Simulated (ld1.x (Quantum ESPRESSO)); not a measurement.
# Pa: generating and testing a PAW potential

Aim: build the potential from the settings below, then test how well it stands in for the atom: other configurations, scattering, ghost states and the plane-wave cutoff that it needs.

Method: ld1.x (Quantum ESPRESSO) 7.5, PBE, scalar-relativistic.

## Step 1: The atom and the settings

The settings as typed:

| Item | Value |
| --- | --- |
| element | protactinium (Pa, Z = 91) |
| type | PAW |
| frozen core | [Xe] 4f14 5d10 |
| valence charge | 13 |
| reference configuration | 5f1 6s2 6p6 6d2 7s2 7p0 |
| partial waves | 6s (bound): rcut 2.30, rcutus 2.50 bohr; 7s (bound): rcut 2.30, rcutus 2.50 bohr; 6p (bound): rcut 2.40, rcutus 2.75 bohr; 7p (bound, empty): rcut 2.40, rcutus 2.75 bohr; 6d (bound): rcut 2.25, rcutus 3.10 bohr; 6d channel at 1.85 Ry: rcut 2.25, rcutus 3.10 bohr; 5f (bound): rcut 1.25, rcutus 1.45 bohr; 5f channel at 3.05 Ry: rcut 1.25, rcutus 1.45 bohr |
| local potential | all-electron potential smoothed inside 1.40 bohr (lloc = -1) |
| core correction | not asked for |
| augmentation charge | PSQ, inside the norm-conserving radii |

The outer shells as boxes (Hund's rule for the drawing; the calculation is spin-unpolarised):

```
[Xe] core
4f [↑↓][↑↓][↑↓][↑↓][↑↓][↑↓][↑↓]
5d [↑↓][↑↓][↑↓][↑↓][↑↓]
5f [↑ ][  ][  ][  ][  ][  ][  ]
6s [↑↓]
6p [↑↓][↑↓][↑↓]
6d [↑ ][↑ ][  ][  ][  ]
7s [↑↓]
7p [  ][  ][  ]
```

The nodes and maxima of the atom's own shells, from an earlier all-electron run, set the scale for the radii.

All-electron outer shells of the reference configuration (PBE, scalar-relativistic, ld1.x):

```csv
shell,level (eV),outermost node (bohr),outermost maximum (bohr)
5p,-201.29,0.41,0.71
5d,-97.22,0.43,0.81
6s,-48.33,0.80,1.37
6p,-24.38,0.90,1.63
5f,-5.13,0.45,1.09
7s,-4.50,1.77,3.45
6d,-3.11,1.09,2.34
7p,-1.23,2.22,4.84
```

## Step 2: Generation

Input file Pa.in:

```
 &input
   title='Pa', zed=91., rel=1, dft='PBE', iswitch=3,
   config='[Rn] 5f1 6d2 7s2 7p0',
   nld=4, rlderiv=3.35, eminld=-6.0, emaxld=5.0, deld=0.02
 /
 &inputp
   pseudotype=3, lpaw=.true., tm=.true., lloc=-1, rcloc=1.40,
   nlcc=.false.,
   which_augfun='PSQ', rmatch_augfun_nc=.true.,
   file_pseudopw='Pa.UPF', file_wfcaegen='ae.wfc', file_wfcncgen='nc.wfc', file_beta='beta', file_chi='chi', file_wfcusgen='us.wfc'
 /
8
6S  1  0   2.00   0.00  2.30  2.50  0.0
7S  2  0   2.00   0.00  2.30  2.50  0.0
6P  2  1   6.00   0.00  2.40  2.75  0.0
7P  3  1   0.00   0.00  2.40  2.75  0.0
6D  3  2   2.00   0.00  2.25  3.10  0.0
6D  3  2   0.00   1.85  2.25  3.10  0.0
5F  4  3   1.00   0.00  1.25  1.45  0.0
5F  4  3   0.00   3.05  1.25  1.45  0.0
 &test
   configts(1)='5f1 6s2 6p6 6d2 7s2 7p0'
 /
```

Launch:

```sh
ld1.x < Pa.in > Pa.out
```

The output, Pa.out (without the banner and most projector matrices):

```text
     Program LD1 v.7.5
     --------------------------- All-electron run ----------------------------

     Pa
     scalar relativistic calculation

     atomic number is 91.00
     dft =PBE   lsd =0 sic =0 latt =0  beta=0.20 tr2=1.0E-14
     Exchange-correlation= PBE
                           (   1   4   3   4   0   0   0)
     mesh =1291 r(mesh) = 100.90107 a.u. xmin = -7.00 dx = 0.01250
     1 Ry =  13.60569312 eV, c = 137.03599908

     n l     nl                  e(Ry)          e(Ha)          e(eV)
     1 0     1S 1( 2.00)     -8309.6669     -4154.8334   -113058.7772
     2 0     2S 1( 2.00)     -1547.4243      -773.7121    -21053.7798
     2 1     2P 1( 6.00)     -1289.5299      -644.7650    -17544.9484
     3 0     3S 1( 2.00)      -389.4336      -194.7168     -5298.5136
     3 1     3P 1( 6.00)      -317.6788      -158.8394     -4322.2403
     4 0     4S 1( 2.00)       -98.7353       -49.3676     -1343.3621
     4 1     4P 1( 6.00)       -75.2979       -37.6490     -1024.4803
     3 2     3D 1(10.00)      -254.5929      -127.2965     -3463.9131
     5 0     5S 1( 2.00)       -21.9858       -10.9929      -299.1326
     5 1     5P 1( 6.00)       -14.7946        -7.3973      -201.2905
     4 2     4D 1(10.00)       -51.4184       -25.7092      -699.5826
     6 0     6S 1( 2.00)        -3.5523        -1.7761       -48.3310
     5 2     5D 1(10.00)        -7.1452        -3.5726       -97.2148
     4 3     4F 1(14.00)       -25.9794       -12.9897      -353.4679
     6 1     6P 1( 6.00)        -1.7919        -0.8959       -24.3796
     5 3     5F 1( 1.00)        -0.3769        -0.1885        -5.1284
     6 2     6D 1( 2.00)        -0.2288        -0.1144        -3.1132
     7 0     7S 1( 2.00)        -0.3311        -0.1656        -4.5053
     7 1     7P 1( 0.00)        -0.0907        -0.0453        -1.2335

     final scf error:  2.8E-15 reached in  40 iterations

     Etot =  -54411.757695 Ry,  -27205.878847 Ha, -740309.677477 eV

     Ekin =   63787.345836 Ry,   31893.672918 Ha,  867871.052573 eV
     Encl = -137539.025783 Ry,  -68769.512891 Ha,-1871313.777237 eV
     Eh   =   20264.824247 Ry,   10132.412124 Ha,  275716.979900 eV
     Exc  =    -924.901995 Ry,    -462.450997 Ha,  -12583.932712 eV

     normalization and overlap integrals

     s(1S/1S) =  1.000000  <r> =   0.0139  <r2> =    0.0003  r(max) =   0.0082
     s(2S/2S) =  1.000000  <r> =   0.0582  <r2> =    0.0040  r(max) =   0.0492
     s(2P/2P) =  1.000000  <r> =   0.0541  <r2> =    0.0036  r(max) =   0.0419
     s(3S/3S) =  1.000000  <r> =   0.1502  <r2> =    0.0258  r(max) =   0.1390
     s(3P/3P) =  1.000000  <r> =   0.1543  <r2> =    0.0276  r(max) =   0.1407
     s(4S/4S) =  1.000000  <r> =   0.3258  <r2> =    0.1197  r(max) =   0.3093
     s(4P/4P) =  1.000000  <r> =   0.3506  <r2> =    0.1395  r(max) =   0.3293
     s(3D/3D) =  1.000000  <r> =   0.1403  <r2> =    0.0230  r(max) =   0.1152
     s(5S/5S) =  1.000000  <r> =   0.6815  <r2> =    0.5189  r(max) =   0.6467
     s(5P/5P) =  1.000000  <r> =   0.7671  <r2> =    0.6600  r(max) =   0.7147
     s(4D/4D) =  1.000000  <r> =   0.3642  <r2> =    0.1526  r(max) =   0.3334
     s(6S/6S) =  1.000000  <r> =   1.4929  <r2> =    2.4871  r(max) =   1.3691
     s(5D/5D) =  1.000000  <r> =   0.9033  <r2> =    0.9261  r(max) =   0.8099
     s(4F/4F) =  1.000000  <r> =   0.3622  <r2> =    0.1538  r(max) =   0.2906
     s(6P/6P) =  1.000000  <r> =   1.8287  <r2> =    3.7592  r(max) =   1.6309
     s(5F/5F) =  1.000000  <r> =   1.4870  <r2> =    2.7427  r(max) =   1.0932
     s(6D/6D) =  1.000000  <r> =   3.0731  <r2> =   11.1960  r(max) =   2.3435
     s(7S/7S) =  1.000000  <r> =   3.9835  <r2> =   17.9203  r(max) =   3.4526
     s(7P/7P) =  1.000000  <r> =   5.9170  <r2> =   40.2339  r(max) =   4.8387

     ------------------------ End of All-electron run ------------------------

     --------------------- Generating PAW atomic setup --------------------

      Generating local potential from pseudized AE potential:
      Matching radius rcloc =   1.4000

      Local pseudo, rcloc= 1.404 Estimated cut-off energy=    12.59 Ry

      Computing core charge for PAW:

       r > 1.19 : true rho core
       r < 1.19 : rho core = a sin(br)/r    a=  17.54  b=   2.26

      Integrated core pseudo-charge :  11.88
      Wfc-us  6S rcutus= 2.495  Estimated cut-off energy=     9.12 Ry
      Wfc-us  7S rcutus= 2.495  Estimated cut-off energy=    18.37 Ry
      Wfc-us  6P rcutus= 2.757  Estimated cut-off energy=    11.27 Ry
      Wfc-us  7P rcutus= 2.757  Estimated cut-off energy=    20.52 Ry
      Wfc-us  6D rcutus= 3.124  Estimated cut-off energy=    11.73 Ry
      Wfc-us  6D rcutus= 3.124  Estimated cut-off energy=    21.78 Ry
      Wfc-us  5F rcutus= 1.439  Estimated cut-off energy=    75.11 Ry
      Wfc-us  5F rcutus= 1.439  Estimated cut-off energy=    99.51 Ry

     Required augmentation: PSQ   radius:    3.100000

     Q pseudized with Bessel functions
     Expected ecutrho=     393.4525 due to l1=  3   l2=  3

     Estimated PAW energy = -995.643379 Ryd

     The PAW screened D coefficients
    17.03430    10.45025     0.00000     0.00000     0.00000     0.00000
     0.00000     0.00000
    10.45025     6.27959     0.00000     0.00000     0.00000     0.00000
     0.00000     0.00000
     0.00000     0.00000     3.12815     2.04504     0.00000     0.00000
     0.00000     0.00000
     0.00000     0.00000     2.04504     1.11201     0.00000     0.00000
     0.00000     0.00000
     0.00000     0.00000     0.00000     0.00000     0.42410     0.93610
     0.00000     0.00000
     0.00000     0.00000     0.00000     0.00000     0.93610     1.39142
     0.00000     0.00000
     0.00000     0.00000     0.00000     0.00000     0.00000     0.00000
    -0.83317    -0.58638
     0.00000     0.00000     0.00000     0.00000     0.00000     0.00000
    -0.58638    -0.39605

     The PAW descreened D coefficients (US)
     4.71370     1.37912     0.00000     0.00000     0.00000     0.00000
     0.00000     0.00000
     1.37912     0.84633     0.00000     0.00000     0.00000     0.00000
     0.00000     0.00000
     0.00000     0.00000     1.95235    -0.02020     0.00000     0.00000
     0.00000     0.00000
     0.00000     0.00000    -0.02020    -0.83132     0.00000     0.00000
     0.00000     0.00000
     0.00000     0.00000     0.00000     0.00000     0.58403     0.50920
     0.00000     0.00000
     0.00000     0.00000     0.00000     0.00000     0.50920     0.28270
     0.00000     0.00000
     0.00000     0.00000     0.00000     0.00000     0.00000     0.00000
     2.63439     2.40151
     0.00000     0.00000     0.00000     0.00000     0.00000     0.00000
     2.40151     1.11027

     ------------------- End of pseudopotential generation -------------------

     [... the all-electron block is printed once more ...]


     Computing logarithmic derivative in   3.34648
     Computing logarithmic derivative in   3.34648
     Computing the partial wave expansion
     R is outside the sphere for l=    0 j= 0.00
     R is outside the sphere for l=    0 j= 0.00
     R is outside the sphere for l=    1 j= 0.00
     R is outside the sphere for l=    1 j= 0.00
     R is outside the sphere for l=    2 j= 0.00
     R is outside the sphere for l=    2 j= 0.00
     R is outside the sphere for l=    3 j= 0.00
     R is outside the sphere for l=    3 j= 0.00

     ---------------------- Testing the pseudopotential ----------------------

     Pa
     scalar relativistic calculation

     atomic number is 91.00   valence charge is 13.00
     dft = SLA  PW   PBX  PBC   lsd =0 sic =0 latt =0  beta=0.20 tr2=1.0E-14
     mesh =1291 r(mesh) = 100.90107 xmin = -7.00 dx = 0.01250

     n l     nl             e AE (Ry)        e PS (Ry)    De AE-PS (Ry)
     4 3     5F   1( 1.00)       -0.37693       -0.37681       -0.00012
     1 0     6S   1( 2.00)       -3.55226       -3.55219       -0.00008
     2 1     6P   1( 6.00)       -1.79187       -1.79182       -0.00005
     3 2     6D   1( 2.00)       -0.22881       -0.22880       -0.00001
     2 0     7S   1( 2.00)       -0.33113       -0.33113        0.00000
     3 1     7P   1( 0.00)       -0.09066       -0.09065       -0.00001

     eps = 7.9E-15  iter = 10

     Etot =  -54411.757695 Ry,  -27205.878847 Ha, -740309.677477 eV
     Etotps =  -995.643366 Ry,    -497.821683 Ha,  -13546.418093 eV

     Ekin =     172.850944 Ry,      86.425472 Ha,    2351.756903 eV
     Encl =    -313.254493 Ry,    -156.627247 Ha,   -4262.044502 eV
     Ehrt =      69.662864 Ry,      34.831432 Ha,     947.811553 eV
     Ecxc =    -924.902681 Ry,    -462.451341 Ha,  -12583.942047 eV

     ---------------------- End of pseudopotential test ----------------------
```

It took 1.8 s on 1 thread, shared host. (Generation and the later configuration tests together.)

Partial waves on a coarse radial grid (AE all-electron, PS pseudo):

| r (bohr) | 7p AE | 7p PS |
| --- | --- | --- |
| 0.155 | 0.0230 | -0.0170 |
| 0.310 | -0.0719 | -0.0650 |
| 0.465 | 0.0648 | -0.1354 |
| 0.620 | 0.1225 | -0.2157 |
| 0.775 | 0.0678 | -0.2921 |
| 0.930 | -0.0300 | -0.3520 |
| 1.085 | -0.1187 | -0.3861 |
| 1.240 | -0.1765 | -0.3901 |
| 1.395 | -0.2002 | -0.3645 |
| 1.550 | -0.1946 | -0.3146 |
| 1.705 | -0.1668 | -0.2480 |
| 1.860 | -0.1241 | -0.1734 |
| 2.015 | -0.0726 | -0.0981 |
| 2.170 | -0.0168 | -0.0273 |
| 2.325 | 0.0398 | 0.0369 |
| 2.480 | 0.0950 | 0.0947 |
| 2.635 | 0.1473 | 0.1473 |
| 2.790 | 0.1958 | 0.1958 |
| 2.945 | 0.2400 | 0.2400 |
| 3.100 | 0.2798 | 0.2798 |
| 3.255 | 0.3151 | 0.3151 |
| 3.410 | 0.3460 | 0.3460 |
| 3.565 | 0.3726 | 0.3726 |
| 3.720 | 0.3951 | 0.3951 |
| 3.875 | 0.4138 | 0.4138 |
| 4.030 | 0.4289 | 0.4289 |

## Step 3: Testing the new file in other configurations

Input file Pa.test.in:

```
 &input
   title='Pa', zed=91., rel=1, dft='PBE', iswitch=2,
   config='[Rn] 5f1 6d2 7s2 7p0'
 /
 &test
   file_pseudo='Pa.UPF', nconf=8,
   configts(1)='5f1 6s2 6p6 6d2 7s2 7p0',
   configts(2)='5f2 6s2 6p6 6d1 7s2 7p0',
   configts(3)='5f2 6s2 6p6 6d1 7s1 7p0',
   configts(4)='5f2 6s2 6p6 6d1 7s0 7p0',
   configts(5)='5f2 6s2 6p5 6d1 7s2 7p0',
   configts(6)='5f2 6s2 6p6 6d2 7s1 7p0',
   configts(7)='5f2 6s1 6p6 6d1 7s2 7p0',
   configts(8)='5f3 6s2 6p6 6d0 7s1 7p0'
 /
```

Launch:

```sh
ld1.x < Pa.test.in > Pa.test.out
```

Pa.test.out, the pseudopotential blocks:

```text
     ---------------------- Testing the pseudopotential ----------------------

     Pa
     scalar relativistic calculation

     atomic number is 91.00   valence charge is 13.00
     dft =SLA  PW   PBX  PBC   lsd =0 sic =0 latt =0  beta=0.20 tr2=1.0E-14
     mesh =1291 r(mesh) = 100.90107 xmin = -7.00 dx = 0.01250

     n l     nl             e AE (Ry)        e PS (Ry)    De AE-PS (Ry)
     4 3     5F   1( 1.00)       -0.37693       -0.37681       -0.00012
     1 0     6S   1( 2.00)       -3.55226       -3.55219       -0.00008
     2 1     6P   1( 6.00)       -1.79187       -1.79182       -0.00005
     3 2     6D   1( 2.00)       -0.22881       -0.22880       -0.00001
     2 0     7S   1( 2.00)       -0.33113       -0.33113        0.00000
     3 1     7P   1( 0.00)       -0.09066       -0.09065       -0.00001

     eps = 8.0E-15  iter = 10

     Etot =  -54411.757695 Ry,  -27205.878847 Ha, -740309.677476 eV
     Etotps =  -995.643366 Ry,    -497.821683 Ha,  -13546.418093 eV

     Ekin =     172.850944 Ry,      86.425472 Ha,    2351.756903 eV
     Encl =    -313.254493 Ry,    -156.627247 Ha,   -4262.044502 eV
     Ehrt =      69.662864 Ry,      34.831432 Ha,     947.811553 eV
     Ecxc =    -924.902681 Ry,    -462.451341 Ha,  -12583.942047 eV

     ---------------------- End of pseudopotential test ----------------------
```

7 tests gave no usable energy difference (5f2 6s2 6p6 6d1 7s2 7p0; 5f2 6s2 6p6 6d1 7s1 7p0; 5f2 6s2 6p6 6d1 7s0 7p0; 5f2 6s2 6p5 6d1 7s2 7p0; others); the test run stopped with "negative rho".

## Step 4: Logarithmic derivatives

Taken from the files of the generation run. The phase is arctan(r·u′/u) with u = r·R, unwrapped, with energies in Ry. A pole is an energy at which the radial function vanishes at the test radius. The pseudo phase is shifted by a multiple of π to meet the all-electron one at the reference energy. Levels narrower than the energy grid can be missing from the poles. Left out: p, d, where the overlap operator is not positive , so their phases aren't trusted. The last column is the largest difference on the grid between −1 and +1 Ry.

| channel | radius (bohr) | reference (Ry) | poles AE | poles PS | window around the reference with phases within 0.05 rad (Ry) | largest difference near zero (rad) |
| --- | --- | --- | --- | --- | --- | --- |
| s | 3.35 | -0.33 | -3.53, 1.54 | -3.53, 1.55 | below 3.8 | 0.001 |
| f | 3.35 | -0.38 | -0.31, 3.05 | -0.31, 3.05 | the whole range | 0.000 |

Phases (rad) along the scan:

| E (Ry) | s AE | s PS | f AE | f PS |
| --- | --- | --- | --- | --- |
| -6.00 | 1.438 | 1.438 | 1.452 | 1.452 |
| -5.48 | 1.430 | 1.430 | 1.447 | 1.447 |
| -4.96 | 1.420 | 1.420 | 1.441 | 1.441 |
| -4.44 | 1.406 | 1.407 | 1.434 | 1.434 |
| -3.92 | 1.380 | 1.380 | 1.426 | 1.426 |
| -3.40 | -1.708 | -1.708 | 1.416 | 1.416 |
| -2.88 | -1.763 | -1.763 | 1.404 | 1.404 |
| -2.36 | -1.798 | -1.798 | 1.388 | 1.388 |
| -1.84 | -1.848 | -1.848 | 1.366 | 1.366 |
| -1.32 | -1.937 | -1.937 | 1.332 | 1.332 |
| -0.80 | -2.159 | -2.159 | 1.255 | 1.255 |
| -0.28 | -3.137 | -3.137 | -1.633 | -1.633 |
| 0.24 | -4.304 | -4.304 | -1.897 | -1.897 |
| 0.76 | -4.572 | -4.571 | -2.150 | -2.150 |
| 1.28 | -4.678 | -4.677 | -3.201 | -3.200 |
| 1.80 | -4.742 | -4.741 | -4.319 | -4.319 |
| 2.32 | -4.797 | -4.794 | -4.575 | -4.575 |
| 2.84 | -4.857 | -4.851 | -4.682 | -4.681 |
| 3.36 | -4.949 | -4.933 | -4.752 | -4.752 |
| 3.88 | -5.159 | -5.101 | -4.818 | -4.818 |
| 4.40 | -6.108 | -5.723 | -4.910 | -4.910 |
| 4.92 | -7.358 | -7.170 | -5.124 | -5.124 |

## Step 5: Plane-wave convergence, by spherical Bessel functions

A separate test, outside the generator: the pseudo-atom's Hamiltonian at the reference potential is diagonalised in spherical Bessel functions j_l(qr) that vanish at 20 bohr, with q² up to the cutoff.

No cutoffs are read. The overlap operator is not positive in p, d (lowest eigenvalue -0.147), so the test is not defined there. Ghost test: ghost state, bound below the all-electron valence or empty levels of the same l: s at -103.2 eV (p, d not tested).

## Step 6: Outcome

| quantity | value |
| --- | --- |
| cutoffs | not determined |
| bound ghosts | s at -103.21 eV |
| configuration tests | no usable energy difference |
| largest phase difference near zero energy, channels read | 0.001 rad |
| lowest eigenvalue of the overlap (Bessel basis) | -0.147 (p) |
| density cutoff estimated by the generator | 393 Ry |

**Reading.** It has a bound ghost (s), a state that the atom doesn't have, and that rules the file out. The overlap operator is not positive definite in p, d, so a plane-wave run would break down once the basis is large enough. The test run broke off, so later configurations gave nothing; no test gave an energy difference. No cutoffs are read. Near zero energy the phases of the channels with partial waves that could be evaluated agree within 0.001 rad. These are tests on the free atom; a crystal test is still owed.
